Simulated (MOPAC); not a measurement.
# SnSiH4OF2 (SMILES [F][SnH]([F])[O][SiH3]): PM6

What is the adiabatic ionisation energy of SnSiH4OF2 at PM6? 

The calculation is run with MOPAC 23.2.5.

8 further runs of the same task are left out: 8 set aside as unsound or not needed.

### 1 The system as given

SnSiH4OF2: 9 atoms, total charge 0, spin state singlet. SMILES: `[F][SnH]([F])[O][SiH3]`. All atoms were displaced at random from a relaxed shape. The run starts from this shape.

Bond lengths: F1–Sn2 1.902 Å, Sn2–F3 1.904 Å, Sn2–O4 1.918 Å, O4–Si5 1.658 Å, Sn2–H6 1.681 Å, Si5–H7 1.477 Å, Si5–H8 1.484 Å, Si5–H9 1.486 Å. Some angles: F1–Sn2–F3 103.9°, F1–Sn2–O4 105.2°, F3–Sn2–O4 106.2°, Sn2–O4–Si5 137.3°, F1–Sn2–H6 113.3°, F3–Sn2–H6 112.7°, O4–Sn2–H6 114.6°, O4–Si5–H7 110.7°, O4–Si5–H8 107.4°, O4–Si5–H9 110.3°.

### 2 A geometry optimisation at PM6

input.mop

```
PM6 GNORM=0.02 EF CYCLES=300 MULLIK GRADIENTS DISP AUX(PRECISION=9) THREADS=1
job F2H4OSiSn

F      1.770405 1    -1.794076 1    -0.609062 1
Sn     1.464536 1    -0.452172 1     0.703966 1
F      2.327845 1     1.088905 1    -0.006313 1
O     -0.418101 1    -0.094276 1     0.627366 1
Si    -1.516308 1     0.415028 1    -0.505564 1
H      2.034768 1    -0.871430 1     2.228305 1
H     -0.880128 1     0.532557 1    -1.833481 1
H     -2.589559 1    -0.607057 1    -0.573195 1
H     -2.116892 1     1.711088 1    -0.094425 1
```

Started as:

```sh
$ mopac input.mop
```

input.out:

```text
MOPAC v23.2.5
PM6 CALCULATION RESULTS
[...]
 *  GNORM      - EXIT WHEN GRADIENT NORM DROPS BELOW 0.020
[...]
           Empirical Formula: H4 O F2 Sn Si  =     9 atoms
      MOLECULAR POINT GROUP   :   Cs
[...]
 CYCLE:     1 TIME:   0.008 TIME LEFT:  2.00D  GRAD.:    90.111 HEAT: -185.3256
[...]
 CYCLE:    78 TIME:   0.008 TIME LEFT:  2.00D  GRAD.:     0.014 HEAT: -192.9690
[...]
     SCF FIELD WAS ACHIEVED
[...]
                              SUM =       -192.96897 KCAL/MOL = FINAL HEAT OF FORMATION
          TOTAL ENERGY            =      -1437.65539 EV
          ELECTRONIC ENERGY       =      -3357.08832 EV
          CORE-CORE REPULSION     =       1919.43292 EV
          COSMO AREA              =        151.28 SQUARE ANGSTROMS
          COSMO VOLUME            =        146.00 CUBIC ANGSTROMS
          GRADIENT NORM           =          0.01411          =       0.00470 PER ATOM
          IONIZATION POTENTIAL    =         11.070554 EV
          HOMO LUMO ENERGIES (EV) =        -11.071 -0.887
          NO. OF FILLED LEVELS    =         16
          MOLECULAR WEIGHT        =        204.8033         POINT GROUP:  Cs
[...]
                             CARTESIAN COORDINATES
   1    F        1.975599287    -1.936545932    -0.487226003
   2   Sn        1.458547019    -0.446257580     0.693448568
   3    F        2.584223412     1.068132628     0.126270951
   4    O       -0.279795161     0.022145761     0.123777274
   5   Si       -1.740028759     0.434867364    -0.457104525
   6    H        1.612453875    -0.808264765     2.312019007
   7    H       -1.632279089     0.747323748    -1.881181575
   8    H       -2.639341934    -0.698224973    -0.240354364
   9    H       -2.201688355     1.600298099     0.296864707
           Empirical Formula: H4 O F2 Sn Si  =     9 atoms
      MOLECULAR POINT GROUP   :   Cs
[...]
              NET ATOMIC CHARGES AND DIPOLE CONTRIBUTIONS
  ATOM NO.   TYPE          CHARGE      No. of ELECS.   s-Pop       p-Pop       d-Pop
    1          F          -0.555516        7.5555     1.97799     5.57753
    2         Sn           1.708177        2.2918     1.01887     1.27295
    3          F          -0.555462        7.5555     1.97799     5.57747
    4          O          -0.758542        6.7585     1.63570     5.12285
    5         Si           0.276529        3.7235     1.15960     1.66570     0.89817
    6          H          -0.073864        1.0739     1.07386
    7          H          -0.010781        1.0108     1.01078
    8          H          -0.015183        1.0152     1.01518
    9          H          -0.015358        1.0154     1.01536
 DIPOLE           X         Y         Z       TOTAL
 POINT-CHG.    -1.624    -0.666     4.867     5.174
 HYBRID         0.795    -0.000    -0.778     1.112
 SUM           -0.829    -0.667     4.090     4.226
[...]
 * JOB ENDED NORMALLY *
[...]
```

It took 0.44 s on 1 thread of Arm Neoverse N1, shared host.

Step by step:

```tsv
step	energy from the first frame kept (eV)	largest force (eV/Å)
0	0.0000	2.6732
4	-0.1966	0.3149
8	-0.2223	0.2865
12	-0.2650	0.2120
16	-0.3005	0.1828
20	-0.3176	0.2019
24	-0.3289	0.1340
28	-0.3310	0.0221
32	-0.3313	0.0137
36	-0.3313	0.0055
40	-0.3314	0.0063
44	-0.3314	0.0044
48	-0.3314	0.0049
52	-0.3314	0.0017
56	-0.3314	0.0447
60	-0.3315	0.0008
64	-0.3313	0.0109
68	-0.3315	0.0020
72	-0.3315	0.0015
76	-0.3314	0.0007
77	-0.3315	0.0004
```

After the run. Bond lengths: F1–Sn2 1.970 Å, Sn2–F3 1.970 Å, Sn2–O4 1.888 Å, O4–Si5 1.625 Å, Sn2–H6 1.666 Å, Si5–H7 1.462 Å, Si5–H8 1.463 Å, Si5–H9 1.463 Å. Some angles: F1–Sn2–F3 105.0°, F1–Sn2–O4 104.4°, F3–Sn2–O4 104.4°, Sn2–O4–Si5 176.5°, F1–Sn2–H6 113.2°, F3–Sn2–H6 113.2°, O4–Sn2–H6 115.6°, O4–Si5–H7 109.7°, O4–Si5–H8 107.6°, O4–Si5–H9 107.6°.

### 3 The doublet cation: a geometry optimisation at PM6

mol.mop

```
CYCLES=300 UHF GNORM=0.05 DISP DOUBLET CHARGE=1 PM6 AUX(PRECISION=9) THREADS=1
F2H4OSiSn charge 1

F      1.975599 +1    -1.936546 +1    -0.487226 +1
Sn     1.458547 +1    -0.446258 +1     0.693449 +1
F      2.584223 +1     1.068133 +1     0.126271 +1
O     -0.279795 +1     0.022146 +1     0.123777 +1
Si    -1.740029 +1     0.434867 +1    -0.457105 +1
H      1.612454 +1    -0.808265 +1     2.312019 +1
H     -1.632279 +1     0.747324 +1    -1.881182 +1
H     -2.639342 +1    -0.698225 +1    -0.240354 +1
H     -2.201688 +1     1.600298 +1     0.296865 +1
```

Started as:

```sh
$ mopac mol.mop
```

mol.out (excerpt; [...] marks lines left out):

```text
MOPAC v23.2.5
PM6 CALCULATION RESULTS
[...]
 *  GNORM      - EXIT WHEN GRADIENT NORM DROPS BELOW 0.050
[...]
           Empirical Formula: H4 O F2 Sn Si  =     9 atoms
      MOLECULAR POINT GROUP   :   Cs
[...]
 CYCLE:     1 TIME:   0.016 TIME LEFT:  2.00D  GRAD.:   127.932 HEAT:  53.88962
[...]
 CYCLE:   212 TIME:   0.008 TIME LEFT:  2.00D  GRAD.:     0.039 HEAT: -12.22846
[...]
     SCF FIELD WAS ACHIEVED
[...]
                              SUM =        -12.22847 KCAL/MOL = FINAL HEAT OF FORMATION
          TOTAL ENERGY            =      -1429.81774 EV
          ELECTRONIC ENERGY       =      -3337.75467 EV
          CORE-CORE REPULSION     =       1907.93693 EV
          COSMO AREA              =        152.28 SQUARE ANGSTROMS
          COSMO VOLUME            =        148.51 CUBIC ANGSTROMS
          GRADIENT NORM           =          0.03866          =       0.01289 PER ATOM
          IONIZATION POTENTIAL    =         12.306939 EV
          ALPHA SOMO LUMO (EV)    =        -12.307 -5.079
          BETA  SOMO LUMO (EV)    =        -16.762 -6.220
          NO. OF ALPHA ELECTRONS  =         16
          NO. OF BETA  ELECTRONS  =         15
          MOLECULAR WEIGHT        =        204.8033         POINT GROUP:  Cs
[...]
                             CARTESIAN COORDINATES
[...]
              NET ATOMIC CHARGES AND DIPOLE CONTRIBUTIONS
  ATOM NO.   TYPE          CHARGE      No. of ELECS.   s-Pop       p-Pop       d-Pop
    1          F          -0.508745        7.5087     1.97758     5.53117
    2         Sn           1.691802        2.3082     1.06837     1.23983
    3          F          -0.508364        7.5084     1.97758     5.53079
    4          O          -0.584717        6.5847     1.66396     4.92076
    5         Si           0.683621        3.3164     1.31320     1.06680     0.93638
    6          H          -0.025897        1.0259     1.02590
    7          H           0.013447        0.9866     0.98655
    8          H           0.126971        0.8730     0.87303
    9          H           0.111881        0.8881     0.88812
 DIPOLE           X         Y         Z       TOTAL
 POINT-CHG.    -9.762     0.065     1.210     9.837
 HYBRID        -0.385     1.077    -1.617     1.980
 SUM          -10.147     1.141    -0.406    10.219
[...]
                    (S**2)  =    0.753167
[...]
 * JOB ENDED NORMALLY *
[...]
```

Run time: 1.7 s. Hardware: 1 thread of Arm Neoverse N1, shared host.

Steps, from the record of the run:

```tsv
step	energy from the first frame kept (eV)	largest force (eV/Å)
0	0.0000	3.8094
9	-1.0324	0.4342
18	-2.6466	0.2534
27	-2.7214	0.2713
36	-2.7609	0.3069
45	-2.7980	0.1321
54	-2.8234	0.0709
63	-2.8280	0.0327
72	-2.8295	0.0148
81	-2.8298	0.0079
90	-2.8300	0.0073
99	-2.8303	0.0196
108	-2.8335	0.0744
117	-2.8383	0.0567
126	-2.8432	0.0510
135	-2.8505	0.0855
144	-2.8579	0.0573
153	-2.8607	0.0367
162	-2.8643	0.1436
171	-2.8660	0.0357
180	-2.8669	0.0846
189	-2.8670	0.0074
198	-2.8671	0.0094
207	-2.8671	0.0031
211	-2.8672	0.0010
```

After the run. Bond lengths: F1–Sn2 1.956 Å, Sn2–F3 1.956 Å, Sn2–O4 2.076 Å, O4–Si5 1.496 Å, Sn2–H6 1.666 Å, Si5–H7 1.449 Å, H8–H9 0.805 Å. Angles: F1–Sn2–F3 107.7°, F1–Sn2–O4 94.0°, F3–Sn2–O4 94.1°, Sn2–O4–Si5 170.0°, F1–Sn2–H6 120.3°, F3–Sn2–H6 120.3°, O4–Sn2–H6 114.4°, O4–Si5–H7 126.2°.

### 4 Summary of results

At PM6:

| quantity | value |
| --- | --- |
| run 1, PM6: total energy at the end | -52.83286 Eh |
| run 1, PM6: dipole moment | 4.23 D |
| run 1, PM6: HOMO energy | -11.07 eV |
| run 1, PM6: LUMO energy | -0.89 eV |
| run 1, PM6: HOMO–LUMO gap | 10.18 eV |
| run 1, PM6: heat of formation | -193.0 kcal/mol |
| doublet cation: total energy at the end | -52.54483 Eh |
| doublet cation: HOMO energy (over α and β) | -12.31 eV |
| doublet cation: LUMO energy (over α and β) | -6.22 eV |
| doublet cation: heat of formation | -12.2 kcal/mol |
| doublet cation: ⟨S²⟩ | 0.753 |
| adiabatic ionisation energy (to the doublet cation, no zero-point term) | 7.838 eV |

The adiabatic ionisation energy (to the doublet cation, no zero-point term) is 7.84 eV (181 kcal/mol). The second species lost a bond as it relaxed, so this leads to another structure. The optimisation (run 1, PM6) took 77 steps and changed the energy by -0.331 eV. The optimisation (doublet cation) took 211 steps and changed the energy by -2.867 eV. Bonds broke or formed on the way.
